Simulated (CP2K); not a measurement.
# SiNHF3 (SMILES [NH][Si](F)(F)F): PM6

Aim: the energy change on altering one bond length of SiNHF3 at PM6, from 2 runs. 

The results are computed with CP2K 2026.2.

2 further runs of the same task are left out: 1 that didn't finish, 1 set aside as unsound or not needed.

### 1 The structure to begin with

The species is SiNHF3 (6 atoms), meant as a doublet with charge 0. As SMILES, `[NH][Si](F)(F)F`. Geometry: relaxed at PBE0-D4/def2-TZVP.

Bond lengths: N1–Si2 1.723 Å, Si2–F3 1.568 Å, Si2–F4 1.573 Å, Si2–F5 1.573 Å, N1–H6 1.021 Å. Angles: N1–Si2–F3 109.4°, N1–Si2–F4 111.5°, N1–Si2–F5 111.4°, F3–Si2–F4 107.8°, F3–Si2–F5 107.8°, F4–Si2–F5 108.9°, Si2–N1–H6 114.3°.

### 2 Energy and gradient at PM6

File molecule.inp:

```
&GLOBAL
    PROJECT molecule
    RUN_TYPE ENERGY_FORCE
    PRINT_LEVEL MEDIUM
&END
&FORCE_EVAL
    METHOD Quickstep
    &DFT
        MULTIPLICITY 2
        SPIN_POLARIZED T
        &QS
            METHOD PM6
            EPS_DEFAULT 1.0E-10
            &SE
                &COULOMB
                    CUTOFF [angstrom] 50
                    RC_RANGE [angstrom] 0
                &END
                &EXCHANGE
                    CUTOFF [angstrom] 50
                    RC_RANGE [angstrom] 0
                &END
            &END
        &END
        # isolated system
        &POISSON
            PERIODIC NONE
            POISSON_SOLVER ANALYTIC
        &END
        &SCF
            SCF_GUESS ATOMIC
            EPS_SCF 1.0E-07
            MAX_SCF 100
            ADDED_MOS 4
            &DIAGONALIZATION
                ALGORITHM STANDARD
            &END
            &MIXING
                METHOD DIRECT_P_MIXING
                ALPHA 0.4
            &END
        &END
        # extra output
        &PRINT
            &MOMENTS
                PERIODIC F
                REFERENCE COM
                MAX_MOMENT 1
            &END
            &MO ON
                ENERGIES T
                OCCUPATION_NUMBERS T
                NDIGITS 6
                &EACH
                    QS_SCF 0
                &END
                ADD_LAST NUMERIC
            &END
            &HIRSHFELD OFF
            &END
        &END
    &END
    # structure
    &SUBSYS
        # box in angstrom
        &CELL
            ABC 18.6 18.3 19.5
            PERIODIC NONE
        &END
        &COORD
            N     -0.974500     0.604600     0.713900
            Si     0.193600    -0.089600    -0.346100
            F     -0.087100     0.387600    -1.812600
            F      0.123100    -1.661400    -0.330200
            F      1.652300     0.359600     0.035600
            H     -0.865300     0.335400     1.693200
        &END
        &TOPOLOGY
            &CENTER_COORDINATES
            &END
        &END
    &END
    # extra output
    &PRINT
        &FORCES ON
        &END
    &END
&END
```

On the command line:

```sh
$ OMP_NUM_THREADS=1 cp2k.psmp -i molecule.inp > molecule.out 2>&1
```

The log of the run:

```text
CP2K| version string:                                       CP2K version 2026.2
[...]
 GLOBAL| Method name                                                        CP2K
[...]
 GLOBAL| Run type                                                   ENERGY_FORCE
[...]
                             - Atoms:                                          6
[...]
                             - Spherical basis functions:                     26
[...]
 Number of electrons:                                                         16
[...]
     1 P_Mix/Diag. 0.40E+00    0.0     0.42141757       -57.0933295270 -5.71E+01
[...]
    29 DIIS/Diag.  0.83E-07    0.0     0.00000005       -61.8836666212 -8.53E-14
  *** SCF run converged in    29 steps ***
  Core-core repulsion energy [eV]:                           2053.30696895593792
  Core Hamiltonian energy [eV]:                             -2829.34468641921285
  Two-electron integral energy [eV]:                        -1815.80497883264820
  Electronic energy [eV]:                                   -3737.24717583553729
  Total energy [eV]:                                        -1683.94020687959937
  Atomic reference energy [eV]:                              1673.41660024953921
  Heat of formation [kcal/mol]:                              -242.68015328409243
[...]
 SE_DIPOLE| Moment [Debye]         -0.00320789       0.39121650      -2.05033996
 SE_DIPOLE| Derivative [a.u.]       0.00000000       0.00000000       0.00000000
 ENERGY| Total FORCE_EVAL ( QS ) energy [hartree]            -61.883666621161993
 FORCES| Atomic forces [hartree/bohr]
 FORCES|   Atom     x               y               z               |f|
 FORCES|      1 -3.35427715E-04 -2.39252179E-03  1.38947584E-02   1.41032259E-02
 FORCES|      2  1.49512073E-02 -8.43846309E-03 -1.55757744E-02   2.31808327E-02
 FORCES|      3 -2.69334017E-04 -1.39816094E-04  1.78070695E-03   1.80637941E-03
 FORCES|      4  9.14925488E-04  8.04200497E-03  8.16884901E-04   8.13500053E-03
 FORCES|      5 -7.41232614E-03 -3.03087290E-03 -1.17752256E-03   8.09415398E-03
 FORCES|      6 -7.84904491E-03  5.95966889E-03  2.60946715E-04   9.85866383E-03
 FORCES| Sum     3.60822483E-16  5.41233725E-16 -3.05311332E-16
 FORCES| Total atomic force                                       7.18569286E-16
[...]
```

It took 0.26 s on 1 thread of Arm Neoverse V2, shared host.

### 3 The distorted shape, same level

File run.inp:

```
&FORCE_EVAL
   METHOD QUICKSTEP
   &DFT
      CHARGE 0
      MULTIPLICITY 2
      UNRESTRICTED_KOHN_SHAM T
      &QS
         METHOD PM6
         EPS_DEFAULT 1.0E-10
         &SE
            &COULOMB
               CUTOFF [angstrom] 50
               RC_RANGE [angstrom] 0
            &END COULOMB
            &EXCHANGE
               CUTOFF [angstrom] 50
               RC_RANGE [angstrom] 0
            &END EXCHANGE
         &END SE
      &END QS
      &POISSON
         PERIODIC NONE
         POISSON_SOLVER ANALYTIC
      &END POISSON
      &SCF
         SCF_GUESS ATOMIC
         EPS_SCF 1.0E-07
         MAX_SCF 100
         ADDED_MOS 4
         &DIAGONALIZATION
            ALGORITHM STANDARD
         &END DIAGONALIZATION
         &MIXING
            METHOD DIRECT_P_MIXING
            ALPHA 0.4
         &END MIXING
      &END SCF
      &PRINT
         &MOMENTS
            PERIODIC F
            REFERENCE COM
            MAX_MOMENT 1
         &END MOMENTS
         &MO ON
            ENERGIES T
            OCCUPATION_NUMBERS T
            NDIGITS 6
            &EACH
               QS_SCF 0
            &END EACH
            ADD_LAST NUMERIC
         &END MO
         &HIRSHFELD OFF
         &END HIRSHFELD
      &END PRINT
   &END DFT
   &SUBSYS
      &CELL
         ABC [angstrom] 18.7 18.3 19.6
         PERIODIC NONE
      &END CELL
      &COORD
         N     -1.091312     0.674021     0.819902
         Si     0.193600    -0.089600    -0.346100
         F     -0.087100     0.387600    -1.812600
         F      0.123100    -1.661400    -0.330200
         F      1.652300     0.359600     0.035600
         H     -0.982112     0.404821     1.799202
      &END COORD
      &TOPOLOGY
         &CENTER_COORDINATES
         &END CENTER_COORDINATES
      &END TOPOLOGY
   &END SUBSYS
   &PRINT
      &FORCES ON
      &END FORCES
   &END PRINT
&END FORCE_EVAL

&GLOBAL
   PROJECT run
   RUN_TYPE ENERGY_FORCE
   PRINT_LEVEL MEDIUM
&END GLOBAL
```

On the command line:

```sh
$ OMP_NUM_THREADS=1 cp2k.psmp -i run.inp > run.out 2>&1
```

The log of the run:

```text
CP2K| version string:                                       CP2K version 2026.2
[...]
 GLOBAL| Method name                                                        CP2K
[...]
 GLOBAL| Run type                                                   ENERGY_FORCE
[...]
                             - Atoms:                                          6
[...]
                             - Spherical basis functions:                     26
[...]
 Number of electrons:                                                         16
[...]
     1 P_Mix/Diag. 0.40E+00    0.0     0.44225602       -57.1754119298 -5.72E+01
[...]
    51 DIIS/Diag.  0.88E-07    0.0     0.00000010       -61.8744956781 -2.84E-14
  *** SCF run converged in    51 steps ***
  Core-core repulsion energy [eV]:                           2019.50213596754406
  Core Hamiltonian energy [eV]:                             -2827.24004301401101
  Two-electron integral energy [eV]:                        -1751.90549156382190
  Electronic energy [eV]:                                   -3703.19278879592139
  Total energy [eV]:                                        -1683.69065282837778
  Atomic reference energy [eV]:                              1673.41660024953921
  Heat of formation [kcal/mol]:                              -236.92529969329871
[...]
 SE_DIPOLE| Moment [Debye]         -0.45420440       0.65118173      -1.59697664
 SE_DIPOLE| Derivative [a.u.]       0.00000000       0.00000000       0.00000000
 ENERGY| Total FORCE_EVAL ( QS ) energy [hartree]            -61.874495678128177
 FORCES| Atomic forces [hartree/bohr]
 FORCES|   Atom     x               y               z               |f|
 FORCES|      1  4.41589369E-02 -2.79274290E-02 -3.13034335E-02   6.09086032E-02
 FORCES|      2 -3.37047515E-02  1.96707342E-02  3.26449958E-02   5.08787167E-02
 FORCES|      3 -9.09158008E-05 -8.06248524E-04  4.79462408E-03   4.86278957E-03
 FORCES|      4  6.91384707E-04  9.90569295E-03  1.21259804E-03   1.00035573E-02
 FORCES|      5 -9.28355323E-03 -3.36251527E-03 -1.19200286E-03   9.94543816E-03
 FORCES|      6 -1.77110104E-03  2.51976562E-03 -6.15678157E-03   6.88418310E-03
 FORCES| Sum     5.82867088E-16 -6.80011603E-16  4.02455846E-16
 FORCES| Total atomic force                                       9.81896395E-16
[...]
```

Wall time 0.3 s (1 thread of Arm Neoverse V2, shared host).

### 4 Outcome

Level: PM6.

| quantity | value |
| --- | --- |
| first shape: total energy | -61.88367 Eh |
| first shape: dipole moment | 2.09 D |
| first shape: HOMO energy (highest over α and β) | -10.82 eV |
| first shape: LUMO energy (lowest over α and β) | -2.32 eV |
| first shape: heat of formation at this unrelaxed shape | -242.7 kcal/mol |
| first shape: largest force on an atom | 1.192 eV/Å |
| distorted shape: total energy | -61.87450 Eh |
| distorted shape: dipole moment | 1.78 D |
| distorted shape: HOMO energy (highest over α and β) | -10.34 eV |
| distorted shape: LUMO energy (lowest over α and β) | -1.51 eV |
| distorted shape: heat of formation at this unrelaxed shape | -236.9 kcal/mol |
| distorted shape: largest force on an atom | 3.132 eV/Å |
| energy change with the N1–Si2 bond stretched from 1.723 to 1.896 Å | 0.250 eV |

In words: With the N1–Si2 bond stretched from 1.723 to 1.896 Å the energy rises by 0.25 eV (24.1 kJ/mol). The first shape isn't relaxed at this level, so the change isn't measured from a minimum. The largest force (first shape) is 1.19 eV/Å: the shape isn't a stationary point for this species at this level.
